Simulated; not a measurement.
# BSe2: a trial structure relaxed, part 2 of 2

Where does BSe2 go from the start given, random cell with space group I4_1md (No. 109)?

DFT PBE, scalar-relativistic, plane waves, PAW.

**3. Full relaxation**

Contents of input.yaml:

```yaml
crystal:
  lattice:
    - [-4.0543575674, 4.0543575674, 4.2302682321]
    - [4.0543575674, -4.0543575674, 4.2302682321]
    - [4.0543575674, 4.0543575674, -4.2302682321]
  atoms:
    - { symbol: B, position: [0.4986014165, 0.4986014165, 0.0] }
    - { symbol: B, position: [0.2486014165, 0.7486014165, 0.5] }
    - { symbol: Se, position: [0.2397056892, 0.5160344172, 0.276328728] }
    - { symbol: Se, position: [0.2397056892, 0.9633769612, 0.723671272] }
    - { symbol: Se, position: [0.7133769612, 0.4897056892, 0.223671272] }
    - { symbol: Se, position: [0.2660344172, 0.4897056892, 0.776328728] }
basis:
  ecutwfc: 420
kpoints:
  mp_grid: { grid: [8, 8, 8] }
hamiltonian:
  xc: pbe
scf:
  occupations: { method: gaussian, width: 0.1 }
output:
  forces: true
  stress: true
  eigenvalues: true
relax:
  adjacent_minimum: "off"
  f_tol: 0.01
  max_steps: 80
  cell: { stress_tol: 0.05 }
```

Started as:

```
> dft run input.yaml --threads 1 --pin off --max-ram 2560MiB --backend cpu --events-out ev --progress --plain --runs-dir out
```

Standard output:

```text
Warning: RAYON_NUM_THREADS=1 ignored (pool sized by the plan → 1); use --threads N
Engine: dft, aarch64-unknown-linux-gnu
Pseudopotentials: kind: paw
Pseudopotential: B, paw, valence charge 3, recommended cutoff 420 eV (normal), B.paw
Pseudopotential: Se, paw, valence charge 16, recommended cutoff 420 eV (normal), Se.paw
Functional definition: PBE
  parameter kappa = 0.804
  parameter beta = 0.06672455060314922
  exchange = pbe_x(kappa = kappa, mu = beta*pi^2/3)
  correlation = pbe_c(beta = beta)
Crystal: 6 atoms, lattice volume = 278.145 Å³
Basis set: ecut = 420 eV, 5435 PW (Γ), exchange–correlation on 96×96×96 points (8 copies of the dense FFT grid, shifted against one another)
Bands: 42, of which v1, the nominal top of the filled ones, is band 35 counted from 1 (34 counted from 0)
Symmetry: 8 space group operations
Space group: I41md (ITA 109), of the structure as read, at distance tolerance 6.5e-5 Å
k-points: 59 of 512 (time reversal used)
Non-local potential: B, projectors of the file, l = 0: 2, l = 1: 2, l = 2: 1
Non-local potential: Se, projectors of the file, l = 0: 2, l = 1: 2, l = 2: 3, l = 3: 1
PAW form: soft (Blöchl's): semilocal exchange-correlation on the pseudo side does not see the compensation charge
PAW one-centre angular grid: B, 110 points (default); XC on 64 Gauss nodes
PAW one-centre angular grid: Se, 590 points (default); XC on 64 Gauss nodes
Initial density: superposition of atomic densities (neutral atoms: chi_scale 0, normalization atom), corrected by the library's trained network
Initial wavefunctions: pseudopotential atomic-orbital guess
Functional: x = pbe(κ = 0.804, μ = 0.2195149727645171), c = pbe(β = 0.06672455060314922)
SCF iter   1: F=—  HF=-22185.533438 eV  |F-HF|=—  |Δ(HF+E_count)|=         —  Δρ=2.94e-3  dr2=3.20e-2  ethr=1.77e-3  ⟨swp⟩=6.0  Hψ=9527  notcnv=0  defer=40
preconditioner: auto → LDOS  [metal: Δε(μ)=0.007 eV  Ē_g=8.880 eV  σ=0.100 eV  W_gap=0.04  n_scr=50 (ndim 8)  ℏωp=12.2 eV  f_vac=0.436  D(μ)=5.43/eV (n_scr^D=26)  β→1.0]
SCF iter   2: F=—  HF=-22185.527613 eV  |F-HF|=—  |Δ(HF+E_count)|=   5.83e-3  Δρ=1.69e-3  dr2=1.22e-2  ethr=4.58e-5  ⟨swp⟩=3.0  Hψ=5576  notcnv=0  defer=96
SCF iter   3: F=—  HF=-22185.525348 eV  |F-HF|=—  |Δ(HF+E_count)|=   2.27e-3  Δρ=3.20e-4  dr2=6.70e-4  ethr=1.74e-5  ⟨swp⟩=2.9  Hψ=4825  notcnv=0  defer=96
SCF iter   4: F=—  HF=-22185.525279 eV  |F-HF|=—  |Δ(HF+E_count)|=   6.84e-5  Δρ=1.11e-4  dr2=4.34e-5  ethr=9.57e-7  ⟨swp⟩=2.0  Hψ=3039  notcnv=0  defer=96
SCF iter   5: F=—  HF=-22185.525260 eV  |F-HF|=—  |Δ(HF+E_count)|=   1.92e-5  Δρ=2.60e-5  dr2=1.56e-6  ethr=6.20e-8  ⟨swp⟩=2.0  Hψ=3275  notcnv=0  defer=96
SCF iter   6: F=—  HF=-22185.525262 eV  |F-HF|=—  |Δ(HF+E_count)|=   1.54e-6  Δρ=7.02e-6  dr2=1.84e-7  ethr=2.23e-9  ⟨swp⟩=2.0  Hψ=4462  notcnv=0  defer=96
SCF iter   7: F=-22185.525261 eV  HF=-22185.525261 eV  |F-HF|=2.80e-9  |Δ(HF+E_count)|=   9.66e-9  Δρ=1.72e-6  dr2=9.03e-9  ethr=1.43e-10  ⟨swp⟩=10.6  Hψ=10937  notcnv=0
SCF 1 converged in 7 iterations: F = -22185.525261 eV  dr2 = 9.03e-9
relax step   1: F+E_penalty+E_count = -22185.52526149 eV  Δ(F+E_penalty+E_count) = +0.000e0 eV  max|allowed force component| = 1.656e-2 eV/Å  Δτ_max = 0.0000 Å  P = +0.083 GPa  Ω = 278.145 Å³  (7 SCF iters, dr2 threshold 1.00e-7 eV, accepted)
Crystal: 6 atoms, lattice volume = 280.133 Å³
Basis set: ecut = 420 eV, 5507 PW (Γ), exchange–correlation on 96×96×96 points (8 copies of the dense FFT grid, shifted against one another)
Initial density: handed on by an earlier stage of this run
Initial wavefunctions: those handed on with the density
iter 1 solved again at ethr=8.41e-7 eV; its pass at ethr=3.10e-3 eV (dr2=5.89e-4 eV) is discarded
SCF iter   1: F=—  HF=-22185.526122 eV  |F-HF|=—  |Δ(HF+E_count)|=         —  Δρ=2.67e-4  dr2=4.32e-4  ethr=8.41e-7  ⟨swp⟩=2.2  Hψ=10785  notcnv=0
preconditioner: auto → LDOS  [metal: Δε(μ)=0.013 eV  Ē_g=8.869 eV  σ=0.100 eV  W_gap=0.07  n_scr=50 (ndim 8)  ℏωp=12.2 eV  f_vac=0.443  D(μ)=5.56/eV (n_scr^D=42)  β→1.0]
SCF iter   2: F=—  HF=-22185.526066 eV  |F-HF|=—  |Δ(HF+E_count)|=   5.59e-5  Δρ=1.93e-4  dr2=2.40e-4  ethr=6.16e-7  ⟨swp⟩=2.2  Hψ=3391  notcnv=0
SCF iter   3: F=—  HF=-22185.526020 eV  |F-HF|=—  |Δ(HF+E_count)|=   4.58e-5  Δρ=2.53e-5  dr2=3.26e-6  ethr=3.43e-7  ⟨swp⟩=2.0  Hψ=3132  notcnv=0
SCF iter   4: F=—  HF=-22185.525989 eV  |F-HF|=—  |Δ(HF+E_count)|=   3.11e-5  Δρ=6.28e-6  dr2=1.73e-7  ethr=4.66e-9  ⟨swp⟩=2.0  Hψ=3350  notcnv=0
SCF iter   5: F=-22185.525989 eV  HF=-22185.525989 eV  |F-HF|=1.57e-9  |Δ(HF+E_count)|=   2.64e-8  Δρ=1.74e-6  dr2=9.24e-9  ethr=4.46e-11  ⟨swp⟩=7.0  Hψ=10880  notcnv=0
SCF 2 converged in 5 iterations: F = -22185.525989 eV  dr2 = 9.24e-9
relax step   2: F+E_penalty+E_count = -22185.52598889 eV  Δ(F+E_penalty+E_count) = -7.274e-4 eV  max|allowed force component| = 9.574e-3 eV/Å  Δτ_max = 0.0021 Å  P = +0.038 GPa  Ω = 280.133 Å³  energy of the carried Pulay correction = -2.275e-4 eV  (5 SCF iters, dr2 threshold 3.12e-8 eV, accepted)
Crystal: 6 atoms, lattice volume = 284.615 Å³
Basis set: ecut = 420 eV, 5547 PW (Γ), exchange–correlation on 96×96×96 points (8 copies of the dense FFT grid, shifted against one another)
iter 1 solved again at ethr=3.20e-6 eV; its pass at ethr=3.10e-3 eV (dr2=2.24e-3 eV) is discarded
SCF iter   1: F=—  HF=-22185.527274 eV  |F-HF|=—  |Δ(HF+E_count)|=         —  Δρ=5.88e-4  dr2=2.14e-3  ethr=3.20e-6  ⟨swp⟩=2.0  Hψ=12285  notcnv=0
preconditioner: auto → LDOS  [metal: Δε(μ)=0.006 eV  Ē_g=8.857 eV  σ=0.100 eV  W_gap=0.03  n_scr=50 (ndim 8)  ℏωp=12.1 eV  f_vac=0.448  D(μ)=5.72/eV (n_scr^D=42)  β→1.0]
SCF iter   2: F=—  HF=-22185.527058 eV  |F-HF|=—  |Δ(HF+E_count)|=   2.16e-4  Δρ=4.27e-4  dr2=1.19e-3  ethr=3.05e-6  ⟨swp⟩=2.0  Hψ=3383  notcnv=0
SCF iter   3: F=—  HF=-22185.526813 eV  |F-HF|=—  |Δ(HF+E_count)|=   2.45e-4  Δρ=5.79e-5  dr2=1.66e-5  ethr=1.70e-6  ⟨swp⟩=2.0  Hψ=3134  notcnv=0
SCF iter   4: F=—  HF=-22185.526782 eV  |F-HF|=—  |Δ(HF+E_count)|=   3.10e-5  Δρ=1.28e-5  dr2=7.05e-7  ethr=2.37e-8  ⟨swp⟩=2.0  Hψ=3311  notcnv=0
SCF iter   5: F=—  HF=-22185.526782 eV  |F-HF|=—  |Δ(HF+E_count)|=   1.58e-7  Δρ=3.36e-6  dr2=3.63e-8  ethr=1.01e-9  ⟨swp⟩=2.7  Hψ=4689  notcnv=0
SCF iter   6: F=-22185.526782 eV  HF=-22185.526782 eV  |F-HF|=1.15e-9  |Δ(HF+E_count)|=   1.48e-8  Δρ=1.28e-6  dr2=5.82e-9  ethr=2.62e-11  ⟨swp⟩=6.7  Hψ=10219  notcnv=0
SCF 3 converged in 6 iterations: F = -22185.526782 eV  dr2 = 5.82e-9
relax step   3: F+E_penalty+E_count = -22185.52678182 eV  Δ(F+E_penalty+E_count) = -7.929e-4 eV  max|allowed force component| = 1.212e-2 eV/Å  Δτ_max = 0.0058 Å  P = -0.034 GPa  Ω = 284.615 Å³  energy of the carried Pulay correction = -7.346e-4 eV  (6 SCF iters, dr2 threshold 1.83e-8 eV, accepted)
[... 10 lines left out ...]
relax step   4: F+E_penalty+E_count = -22185.52714667 eV  Δ(F+E_penalty+E_count) = -3.648e-4 eV  max|allowed force component| = 9.038e-3 eV/Å  Δτ_max = 0.0024 Å  P = -0.043 GPa  Ω = 285.770 Å³  energy of the carried Pulay correction = -8.640e-4 eV  (5 SCF iters, dr2 threshold 1.13e-8 eV, accepted)
[... 11 lines left out ...]
relax step   5: F+E_penalty+E_count = -22185.52879743 eV  Δ(F+E_penalty+E_count) = -1.651e-3 eV  max|allowed force component| = 1.621e-2 eV/Å  Δτ_max = 0.0175 Å  P = -0.047 GPa  Ω = 288.360 Å³  energy of the carried Pulay correction = -1.152e-3 eV  (6 SCF iters, dr2 threshold 1.32e-8 eV, accepted)
[... 10 lines left out ...]
relax step   6: F+E_penalty+E_count = -22185.53060779 eV  Δ(F+E_penalty+E_count) = -1.810e-3 eV  max|allowed force component| = 3.586e-2 eV/Å  Δτ_max = 0.0254 Å  P = -0.025 GPa  Ω = 287.956 Å³  energy of the carried Pulay correction = -1.107e-3 eV  (6 SCF iters, dr2 threshold 1.64e-8 eV, accepted)
[... 11 lines left out ...]
relax step   7: F+E_penalty+E_count = -22185.53288564 eV  Δ(F+E_penalty+E_count) = -2.278e-3 eV  max|allowed force component| = 4.721e-2 eV/Å  Δτ_max = 0.0286 Å  P = +0.011 GPa  Ω = 283.977 Å³  energy of the carried Pulay correction = -6.629e-4 eV  (6 SCF iters, dr2 threshold 8.04e-8 eV, accepted)
[... 10 lines left out ...]
relax step   8: F+E_penalty+E_count = -22185.53453916 eV  Δ(F+E_penalty+E_count) = -1.654e-3 eV  max|allowed force component| = 1.044e-2 eV/Å  Δτ_max = 0.0153 Å  P = +0.010 GPa  Ω = 279.058 Å³  energy of the carried Pulay correction = -1.047e-4 eV  (5 SCF iters, dr2 threshold 1.39e-7 eV, accepted)
[... 8 lines left out ...]
relax step   9: F+E_penalty+E_count = -22185.53458809 eV  Δ(F+E_penalty+E_count) = -4.893e-5 eV  max|allowed force component| = 2.733e-3 eV/Å  Δτ_max = 0.0013 Å  P = -0.003 GPa  Ω = 278.819 Å³  energy of the carried Pulay correction = -7.732e-5 eV  (4 SCF iters, dr2 threshold 6.81e-9 eV, accepted)
Basis set: ecut = 420 eV, 5387 PW (Γ), exchange–correlation on 100×100×100 points (8 copies of the dense FFT grid, shifted against one another)
Initial wavefunctions: pseudopotential atomic-orbital guess (no wavefunctions were taken with the density)
iter 1 solved again at ethr=1.59e-7 eV; its pass at ethr=3.10e-3 eV (dr2=1.11e-4 eV) is discarded
SCF iter   1: F=—  HF=-22185.515722 eV  |F-HF|=—  |Δ(HF+E_count)|=         —  Δρ=5.42e-4  dr2=4.38e-5  ethr=1.59e-7  ⟨swp⟩=3.0  Hψ=15352  notcnv=0
preconditioner: auto → LDOS  [metal: Δε(μ)=0.019 eV  Ē_g=8.847 eV  σ=0.100 eV  W_gap=0.11  n_scr=50 (ndim 8)  ℏωp=12.2 eV  f_vac=0.439  D(μ)=5.53/eV (n_scr^D=26)  β→1.0]
SCF iter   2: F=—  HF=-22185.537295 eV  |F-HF|=—  |Δ(HF+E_count)|=   2.16e-2  Δρ=4.26e-5  dr2=2.09e-5  ethr=6.25e-8  ⟨swp⟩=3.2  Hψ=4308  notcnv=0
SCF iter   3: F=—  HF=-22185.537229 eV  |F-HF|=—  |Δ(HF+E_count)|=   6.66e-5  Δρ=3.24e-5  dr2=3.40e-6  ethr=2.99e-8  ⟨swp⟩=2.0  Hψ=3106  notcnv=0
SCF iter   4: F=—  HF=-22185.537234 eV  |F-HF|=—  |Δ(HF+E_count)|=   5.76e-6  Δρ=4.69e-6  dr2=1.15e-7  ethr=4.86e-9  ⟨swp⟩=2.1  Hψ=3416  notcnv=0
SCF iter   5: F=—  HF=-22185.537234 eV  |F-HF|=—  |Δ(HF+E_count)|=   9.49e-8  Δρ=1.53e-6  dr2=1.09e-8  ethr=1.64e-10  ⟨swp⟩=2.1  Hψ=3527  notcnv=0
SCF iter   6: F=—  HF=-22185.537234 eV  |F-HF|=—  |Δ(HF+E_count)|=   1.42e-9  Δρ=2.99e-7  dr2=3.12e-10  ethr=1.56e-11  ⟨swp⟩=2.0  Hψ=3144  notcnv=0
SCF iter   7: F=—  HF=-22185.537234 eV  |F-HF|=—  |Δ(HF+E_count)|=  2.55e-10  Δρ=1.09e-7  dr2=9.83e-11  ethr=1.00e-12  ⟨swp⟩=6.3  Hψ=10214  notcnv=0
SCF iter   8: F=-22185.537234 eV  HF=-22185.537234 eV  |F-HF|=1.09e-11  |Δ(HF+E_count)|=  8.37e-11  Δρ=3.23e-8  dr2=5.57e-12  ethr=1.00e-12  ⟨swp⟩=5.0  Hψ=8139  notcnv=0
SCF 10 converged in 8 iterations: F = -22185.537234 eV  dr2 = 5.57e-12
relax step  10: F+E_penalty+E_count = -22185.53723425 eV  Δ(F+E_penalty+E_count) = -2.646e-3 eV  max|allowed force component| = 2.861e-3 eV/Å  Δτ_max = 0.0000 Å  P = +0.005 GPa  Ω = 278.819 Å³  stress off target by 3.34e-2 GPa  SCF on the basis re-selected at this cell (its energy is not comparable with the rows above)  (8 SCF iters)
basis re-selected at this cell: Δ(F+E_penalty+E_count) = -2.646e-3 eV, ΔP = +0.008 GPa vs the last step (what re-selecting the basis moved, of the pressure what is left beyond the Pulay correction that the steps carried, after the strain that the cell walked since its last selection, with what the two solves' SCF thresholds leave and, on support functions, any second-order correction that the steps lacked; it is no measure of the basis error at this ecutwfc). The dense FFT grid was sized anew with the basis: this SCF ran on 50×50×50 points, the steps before it on 48×48×48, so part of this shift can come from that change (see relax.cell in the input reference). This SCF's stress stands 3.34e-2 GPa from its target on what of the cell is left free (relax.cell.stress_tol is 5.00e-2 GPa) and its largest allowed force component is 2.86e-3 eV/Å (relax.f_tol is 1.00e-2 eV/Å): within both
SCF converged after 8 iterations
Free energy (F): -22185.537234 eV
Harris-Foulkes:  -22185.537234 eV  (|F-HF|=1.09e-11)
Internal energy: -22185.509564 eV  (E = F + TS)
E sigma→0 (E₀):  -22185.523399 eV
Entropy (-TS):   -0.027670 eV (-4.612 meV/atom)
Fermi energy:    -0.399031 eV
--- Per-component energies (eV) ---
  E_band       = -2061.508744
  E_kinetic    = 554.408253
  E_local      = -14855.825512  (includes V_loc(G=0)·N_el)
  E_nonlocal   = -2354.761493
  E_hartree    = 7090.997969
  E_xc         = -472.129876
  E_vxc        = -456.415572  (∫ρ·V_xc dr)
  E_paw        = -7803.030950  (= ΣΔE_a)
  E_vpaw       = 869.092312  (= ΣTr[D̂ρ^β])
  E_aug_tail   = -0.002390  (compensation charges beyond the density's cutoff)
  E_ewald      = -4345.165565
  E_smearing   = -0.027670  (= −TS)
  E_closure    = -0.000000  (closes the sum)
  Σ components = -22185.537234   (vs F -22185.537234, Δ=0.00e0)
--- Forces (eV/Å), atoms counted from 1 ---
  atom   1  B      0.00000000    -0.00000000    -0.00286136
  atom   2  B     -0.00000000     0.00000000    -0.00286136
  atom   3  Se     0.00212491     0.00000000     0.00143056
  atom   4  Se    -0.00212491    -0.00000000     0.00143056
  atom   5  Se    -0.00000000    -0.00212491     0.00143056
  atom   6  Se     0.00000000     0.00212491     0.00143056
  max |Σ_I F_I| component: 4.74e-7 eV/Å
--- Stress (GPa, compression-positive) ---
       -0.009787       0.000000      -0.000000
        0.000000      -0.009787       0.000000
       -0.000000       0.000000       0.033386
  P = ⅓ Tr σ = 0.0046 GPa (0.046 kbar)
--- Band table (eV; the first three rows and the last of 59) ---
  k-point 0: bands = ["-47.3806", "-47.3806", "-47.3796", "-47.3793", "-47.3530", "-47.3529", "-47.3529", "-47.3522", "-47.3420", "-47.3412", "-47.3412", "-47.3410", "-47.3266", "-47.3264", "-47.3264", "-47.3260", "-47.3253", "-47.3251", "-47.3251", "-47.3251", "-13.6545", "-12.8648", "-12.7216", "-12.7216", "-6.3347", "-5.2312", "-3.6496", "-3.6496", "-2.9738", "-2.7740", "-2.7740", "-1.9304", "-1.2424", "-0.2599", "-0.2599", "-0.0274", "2.4360", "3.0627", "3.0627", "3.4953", "3.5179", "5.1731"]
  k-point 1: bands = ["-47.3806", "-47.3806", "-47.3795", "-47.3793", "-47.3530", "-47.3530", "-47.3529", "-47.3522", "-47.3420", "-47.3413", "-47.3412", "-47.3410", "-47.3266", "-47.3264", "-47.3263", "-47.3260", "-47.3253", "-47.3251", "-47.3251", "-47.3251", "-13.6321", "-12.9226", "-12.7177", "-12.6985", "-6.2672", "-5.2221", "-3.7212", "-3.6642", "-3.0219", "-2.7887", "-2.6774", "-1.9163", "-1.2605", "-0.4124", "-0.2666", "-0.0716", "2.4810", "3.0775", "3.1500", "3.5703", "3.6994", "5.2265"]
  k-point 2: bands = ["-47.3807", "-47.3807", "-47.3795", "-47.3793", "-47.3530", "-47.3530", "-47.3528", "-47.3523", "-47.3419", "-47.3414", "-47.3412", "-47.3410", "-47.3266", "-47.3264", "-47.3263", "-47.3261", "-47.3253", "-47.3252", "-47.3251", "-47.3251", "-13.5667", "-13.0434", "-12.7070", "-12.6742", "-6.0771", "-5.2185", "-3.8887", "-3.7423", "-3.0334", "-2.8221", "-2.4842", "-1.8601", "-1.3476", "-0.7705", "-0.2817", "-0.1777", "2.6236", "3.1151", "3.3526", "3.7226", "4.1999", "5.3935"]
  k-point 58: bands = ["-47.3806", "-47.3806", "-47.3795", "-47.3795", "-47.3529", "-47.3529", "-47.3526", "-47.3526", "-47.3415", "-47.3415", "-47.3412", "-47.3412", "-47.3264", "-47.3264", "-47.3263", "-47.3263", "-47.3252", "-47.3252", "-47.3252", "-47.3252", "-13.2930", "-13.2930", "-12.7288", "-12.7288", "-5.6483", "-5.6483", "-3.5782", "-3.5782", "-2.5065", "-2.5065", "-2.3631", "-2.3631", "-1.1430", "-1.1430", "-1.1032", "-1.1032", "3.2626", "3.2626", "3.4879", "3.4879", "4.8130", "4.8130"]
--- Relaxed structure (9 steps of the walk, 9 accepted, 1 SCFs on fresh bases) ---
  F+E_penalty+E_count = -22185.53723425 eV   max|allowed force component| = 2.861e-3 eV/Å   (the final SCF, on the basis selected at the relaxed cell)
  cell:  # Å, volume = 278.8194 Å³
    - [-3.872980790085647, 3.872980790085647, 4.646995466205889]
    - [3.872980790085647, -3.872980790085647, 4.646995466205889]
    - [3.872980790085647, 3.872980790085647, -4.646995466205889]
  atoms:
    - { symbol: B, position: [0.49676237786803046, 0.49676237786803046, -1.8719156071538604e-19] }
    - { symbol: B, position: [0.2467623778680305, 0.7467623778680306, 0.5] }
    - { symbol: Se, position: [0.24062520851598485, 0.5063809688349696, 0.26575576031898485] }
    - { symbol: Se, position: [0.24062520851598468, 0.9748694481969999, 0.7342442396810152] }
    - { symbol: Se, position: [0.724869448197, 0.4906252085159848, 0.23424423968101515] }
    - { symbol: Se, position: [0.25638096883496964, 0.4906252085159848, 0.7657557603189848] }
```

Run time: 10 min. Hardware: 1 thread of Arm Neoverse V2, shared host; peak memory 0.85 GiB.

Relaxation path:

| step | E - E(step 1) (eV/cell) | largest force component (eV/Å) | pressure (GPa) | volume (Å³) |
| --- | --- | --- | --- | --- |
| 1 | 0.0000 | 0.0166 | 0.08 | 278.15 |
| 2 | -0.0007 | 0.0096 | 0.04 | 280.13 |
| 3 | -0.0015 | 0.0121 | -0.03 | 284.61 |
| 4 | -0.0019 | 0.0090 | -0.04 | 285.77 |
| 5 | -0.0035 | 0.0162 | -0.05 | 288.36 |
| 6 | -0.0053 | 0.0359 | -0.03 | 287.96 |
| 7 | -0.0076 | 0.0472 | 0.01 | 283.98 |
| 8 | -0.0093 | 0.0104 | 0.01 | 279.06 |
| 9 | -0.0093 | 0.0027 | 0.00 | 278.82 |
| 10 | -0.0120 | 0.0029 | 0.00 | 278.82 |

Step 1 is the start. Step 10 repeats the geometry before it on a plane-wave basis chosen anew for that cell, so its energy need not be comparable with the rows above.

Lengths and angles in the start's conventional setting:

|  | before | after | change |
| --- | --- | --- | --- |
| a (Å) | 8.109 | 7.746 | -4.5 % |
| b (Å) | 8.109 | 7.746 | -4.5 % |
| c (Å) | 8.461 | 9.294 | +9.9 % |
| volume (Å³/atom) | 46.36 | 46.47 | +0.2 % |
| shortest distance (Å) | 1.815 | 1.815 | 0.0 % |
| space group (0.01 Å) | I4_1md | I4_1md | same |

The run keeps the 8 symmetry operations of the start, so it could not have lowered the symmetry.

**4. Changing settings: ecutrho_ratio 9, mp_grid.grid [12, 12, 12], ecutwfc left out**

Contents of input.yaml:

```yaml
crystal:
  lattice:
    - [-3.8729807901, 3.8729807901, 4.6469954662]
    - [3.8729807901, -3.8729807901, 4.6469954662]
    - [3.8729807901, 3.8729807901, -4.6469954662]
  atoms:
    - { symbol: B, position: [0.4967623779, 0.4967623779, 0.0] }
    - { symbol: B, position: [0.2467623779, 0.7467623779, 0.5] }
    - { symbol: Se, position: [0.2406252085, 0.5063809688, 0.2657557603] }
    - { symbol: Se, position: [0.2406252085, 0.9748694482, 0.7342442397] }
    - { symbol: Se, position: [0.7248694482, 0.4906252085, 0.2342442397] }
    - { symbol: Se, position: [0.2563809688, 0.4906252085, 0.7657557603] }
basis:
  ecutrho_ratio: 9
kpoints:
  mp_grid: { grid: [12, 12, 12] }
hamiltonian:
  xc: pbe
scf:
  occupations: { method: gaussian, width: 0.1 }
output:
  forces: true
  eigenvalues: true
  stress: true
```

Started as:

```
> dft run input.yaml --threads 1 --pin off --max-ram 2560MiB --backend cpu --events-out ev --progress --plain --runs-dir out
```

Standard output, shortened:

```text
Warning: RAYON_NUM_THREADS=1 ignored (pool sized by the plan → 1); use --threads N
[...]
[... 4 set-up lines as earlier in the session ...]
[...]
Crystal: 6 atoms, lattice volume = 278.819 Å³
Basis set: ecut = 420 eV, 5387 PW (Γ), exchange–correlation on 150×150×150 points (8 copies of the dense FFT grid, shifted against one another)
Bands: 42, of which v1, the nominal top of the filled ones, is band 35 counted from 1 (34 counted from 0)
[... 2 set-up lines as earlier in the session ...]
k-points: 163 of 1728 (time reversal used)
[...]
SCF iter   1: F=—  HF=-22185.544202 eV  |F-HF|=—  |Δ(HF+E_count)|=         —  Δρ=3.06e-3  dr2=3.38e-2  ethr=1.77e-3  ⟨swp⟩=6.0  Hψ=26437  notcnv=0  defer=82
[...]
SCF iter   7: F=-22185.536642 eV  HF=-22185.536642 eV  |F-HF|=9.53e-10  |Δ(HF+E_count)|=   1.04e-9  Δρ=1.74e-6  dr2=9.03e-9  ethr=1.43e-10  ⟨swp⟩=11.4  Hψ=30239  notcnv=0
[...]
SCF converged after 7 iterations
Free energy (F): -22185.536642 eV
[...]
E sigma→0 (E₀):  -22185.522597 eV
Entropy (-TS):   -0.028089 eV (-4.682 meV/atom)
Fermi energy:    -0.401365 eV
[...]
--- Forces (eV/Å), atoms counted from 1 ---
  atom   1  B      0.00000000     0.00000000    -0.00327697
  atom   2  B     -0.00000000     0.00000000    -0.00327697
  atom   3  Se     0.00306776    -0.00000000     0.00164146
  atom   4  Se    -0.00306776     0.00000000     0.00164146
  atom   5  Se     0.00000000    -0.00306776     0.00164146
  atom   6  Se    -0.00000000     0.00306776     0.00164146
[...]
--- Stress (GPa, compression-positive) ---
       -0.009229      -0.000000       0.000000
       -0.000000      -0.009229      -0.000000
        0.000000       0.000000       0.035666
  P = ⅓ Tr σ = 0.0057 GPa (0.057 kbar)
--- Band table (eV; the first three rows and the last of 163) ---
[...]
```

It took 2.5 min on 1 thread of Arm Neoverse V2, shared host; peak memory 1.6 GiB.

| run | ending | energy change | pressure (GPa) | gap (eV) | force (eV/Å) | cycles | time |
| --- | --- | --- | --- | --- | --- | --- | --- |
| step 3 | converged | 0 | 0.0 | 0.00 | 0.00 | - | 10 min |
| variant | converged | +0.1 meV/atom | 0.0 | 0.00 | 0.00 | 7 | 2.5 min |

Changing the numerical grids and k-point mesh leaves the energy as it was (+0.1 meV/atom).

**5. Results**

The summary covers parts 1 to 2. Changes of volume or cell count from the first structure of part 1.

Formation energies count from the elements, computed with the same settings in runs not shown here.

| quantity | value |
| --- | --- |
| cell (conventional) | a = 7.746 Å, b = 7.746 Å, c = 9.294 Å, α = 90.00°, β = 90.00°, γ = 90.00° |
| space group | I4_1md (No. 109) |
| volume | 46.47 Å³/atom |
| gap on the mesh | none (metal) |
| formation energy from the elements | +0.437 eV/atom |

What this shows: The space group stayed I4_1md, and from the first guess the volume went from 22.47 to 46.47 Å³/atom. The formation energy of +0.44 eV/atom is positive, so the elements lie lower than this structure; another structure of the compound can lie lower. The final runs have no spin polarisation, so no magnetic state was tried and one may lie lower.
